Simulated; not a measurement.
# C3H12AlN (SMILES C[N+](C)(C)[AlH3-]): HF/STO-3G

What is the electronic atomisation energy of C3H12AlN at HF/STO-3G? 

Program for the calculation: unnamed code.

63 further runs of the same task are left out: 4 that didn't finish, 59 set aside as unsound or not needed.

## (1) The molecule

C3H12AlN has 17 atoms, charge 0, and is taken as a singlet. As SMILES, `C[N+](C)(C)[AlH3-]`. The shape is that of a PBE0-D4/def2-TZVP optimisation.

Bond lengths: C1–N2 1.467 Å, N2–C3 1.467 Å, N2–C4 1.467 Å, N2–Al5 2.053 Å, C1–H6 1.090 Å, C1–H7 1.096 Å, C1–H8 1.090 Å, C3–H9 1.090 Å, C3–H10 1.090 Å, C3–H11 1.096 Å, C4–H12 1.090 Å, C4–H13 1.096 Å, C4–H14 1.090 Å, Al5–H15 1.606 Å, Al5–H16 1.606 Å, Al5–H17 1.606 Å. Some angles: C1–N2–C3 110.1°, C1–N2–C4 110.1°, C1–N2–Al5 108.8°, C3–N2–C4 110.1°, C3–N2–Al5 108.8°, C4–N2–Al5 108.8°, N2–C1–H6 109.2°, N2–C1–H7 110.6°, N2–C1–H8 109.2°, N2–C3–H9 109.2°.

## (2) The energy at HF/STO-3G

Contents of run.yaml:

```yaml
crystal:
  periodic: [false, false, false]
  atoms:
    - {symbol: C, position_ang: [-0.410030, 0.333490, -1.422360]}
    - {symbol: "N", position_ang: [0.091540, -0.040900, -0.095470]}
    - {symbol: C, position_ang: [1.374430, 0.621560, 0.164800]}
    - {symbol: C, position_ang: [0.248370, -1.496930, -0.007280]}
    - {symbol: Al, position_ang: [-1.266110, 0.565730, 1.320390]}
    - {symbol: H, position_ang: [-0.544290, 1.414480, -1.463590]}
    - {symbol: H, position_ang: [0.293440, 0.022320, -2.203250]}
    - {symbol: H, position_ang: [-1.374660, -0.145770, -1.589950]}
    - {symbol: H, position_ang: [1.721230, 0.353090, 1.162760]}
    - {symbol: H, position_ang: [1.236220, 1.701960, 0.121050]}
    - {symbol: H, position_ang: [2.123090, 0.318450, -0.576240]}
    - {symbol: H, position_ang: [0.596680, -1.760740, 0.991400]}
    - {symbol: H, position_ang: [0.969260, -1.853650, -0.751970]}
    - {symbol: H, position_ang: [-0.717070, -1.973220, -0.178530]}
    - {symbol: H, position_ang: [-1.270920, 2.146180, 1.036030]}
    - {symbol: H, position_ang: [-2.552060, -0.268800, 0.842230]}
    - {symbol: H, position_ang: [-0.519120, 0.062750, 2.649950]}
basis:
  gaussian: {orbitals: STO-3G}
hamiltonian: {xc: hf}
accuracy: high
output: {orbitals: {seedname: orbitals}}
```

Run with:

```
$ dft run run.yaml --threads 1 --pin off --max-ram 3480MiB --events-out events.jsonl --progress --plain --runs-dir runs
```

Standard output:

```text
Warning: RAYON_NUM_THREADS=1 ignored (pool sized by the plan → 1); use --threads N
Functional definition: HF
  name "HF"
  exchange = exact_x
  correlation = 0
947 factors; integrals over basis functions are off by at most 3.1e-9 eV
mean field evaluation 1: about -11207.8193 eV, gradient 2.0e1 eV
mean field evaluation 2: about -11208.1402 eV, gradient 2.0e1 eV
mean field evaluation 4: about -11209.8713 eV, gradient 1.4e0 eV
mean field evaluation 8: about -11209.8789 eV, gradient 2.5e-2 eV
mean field -11209.87888034 eV, -411.9554505238 hartree, gradient 1.2e-8 eV, S^2 0.000000; 0 other end points of the search recorded, 0 dependent functions left out
reference -11209.87888034 eV, -411.9554505238 hartree; 25, 25 occupied and 16, 16 virtual orbitals, 947 factors
Total energy: -11209.87888034 eV, -411.9554505238 hartree
```

It took 0.74 s on 1 thread of Intel Xeon Platinum 8488C (Sapphire Rapids), shared host.

## (3) The Al atom at the same level

Contents of molecule.yaml:

```yaml
crystal:
  periodic: [false, false, false]
  atoms:
    - {symbol: Al, position_ang: [0.000000, 0.000000, 0.000000]}
basis:
  gaussian:
    orbitals: STO-3G
magnetization:
  spin_polarized: true
  initial_magnetization: 1
hamiltonian:
  xc: hf
accuracy: high
```

Run the same way, it converges to -238.85836 Eh (log not shown).

## (4) The C atom at the same level

Contents of in.yaml:

```yaml
basis:
  gaussian:
    orbitals: STO-3G
crystal:
  periodic: [false, false, false]
  atoms:
    - {symbol: C, position_ang: [0.000000, 0.000000, 0.000000]}
accuracy: high
magnetization:
  spin_polarized: true
  initial_magnetization: 2
hamiltonian:
  xc: hf
```

Run the same way, it converges to -37.19839 Eh (log not shown).

## (5) The H atom at the same level

Contents of run.yaml:

```yaml
crystal:
  periodic: [false, false, false]
  atoms:
    - {symbol: H, position_ang: [0.000000, 0.000000, 0.000000]}
basis:
  gaussian: {orbitals: STO-3G}
total_charge: 0
magnetization: {spin_polarized: true, initial_magnetization: 1}
hamiltonian: {xc: hf}
accuracy: high
```

Run the same way, it converges to -0.46658 Eh (log not shown).

## (6) The N atom, same level

Contents of molecule.yaml:

```yaml
crystal:
  periodic: [false, false, false]
  atoms:
    - {symbol: "N", position_ang: [0.000000, 0.000000, 0.000000]}
basis:
  gaussian: {orbitals: STO-3G}
accuracy: high
hamiltonian: {xc: hf}
magnetization: {spin_polarized: true, initial_magnetization: 3}
```

Run with:

```
$ dft run molecule.yaml --threads 1 --pin off --max-ram 3480MiB --events-out events.jsonl --progress --plain --runs-dir runs
```

Standard output:

```text
Warning: RAYON_NUM_THREADS=1 ignored (pool sized by the plan → 1); use --threads N
[... 4 set-up lines as earlier in the session ...]
15 factors; integrals over basis functions are off by at most 1.1e-9 eV
mean field evaluation 1: about -1461.7687 eV, gradient 1.8e-14 eV
mean field evaluation 2: about -1461.7687 eV, gradient 0.0e0 eV
mean field -1461.76873496 eV, -53.7190101874 hartree, gradient 0.0e0 eV, S^2 3.750000; 0 other end points of the search recorded, 0 dependent functions left out
reference -1461.76873496 eV, -53.7190101874 hartree; 5, 2 occupied and 0, 3 virtual orbitals, 15 factors
Total energy: -1461.76873496 eV, -53.7190101874 hartree
```

Run time: 0.04 s. Hardware: 1 thread of Intel Xeon Platinum 8488C (Sapphire Rapids), shared host.

## (7) Summary of results

Level: HF/STO-3G.

| quantity | value |
| --- | --- |
| molecule: total energy | -411.95545 Eh |
| molecule: HOMO energy | -7.62 eV |
| molecule: LUMO energy | 13.79 eV |
| molecule: HOMO–LUMO gap | 21.42 eV |
| Al atom: total energy | -238.85836 Eh |
| Al atom: ⟨S²⟩ | 0.750 |
| C atom: total energy | -37.19839 Eh |
| C atom: ⟨S²⟩ | 2.000 |
| H atom: total energy | -0.46658 Eh |
| H atom: ⟨S²⟩ | 0.750 |
| N atom: total energy | -53.71901 Eh |
| N atom: ⟨S²⟩ | 3.750 |
| electronic atomisation energy | 59.427 eV |

**Reading.** Taking the molecule apart into free atoms costs 59.43 eV (5734 kJ/mol), before zero-point energy and without spin-orbit coupling. Hartree–Fock lacks the correlation of the bonding pairs, which as a rule makes this value much too low; in minimal bases other errors can mask that. In a minimal basis such a difference can be off by several eV, whatever the method.
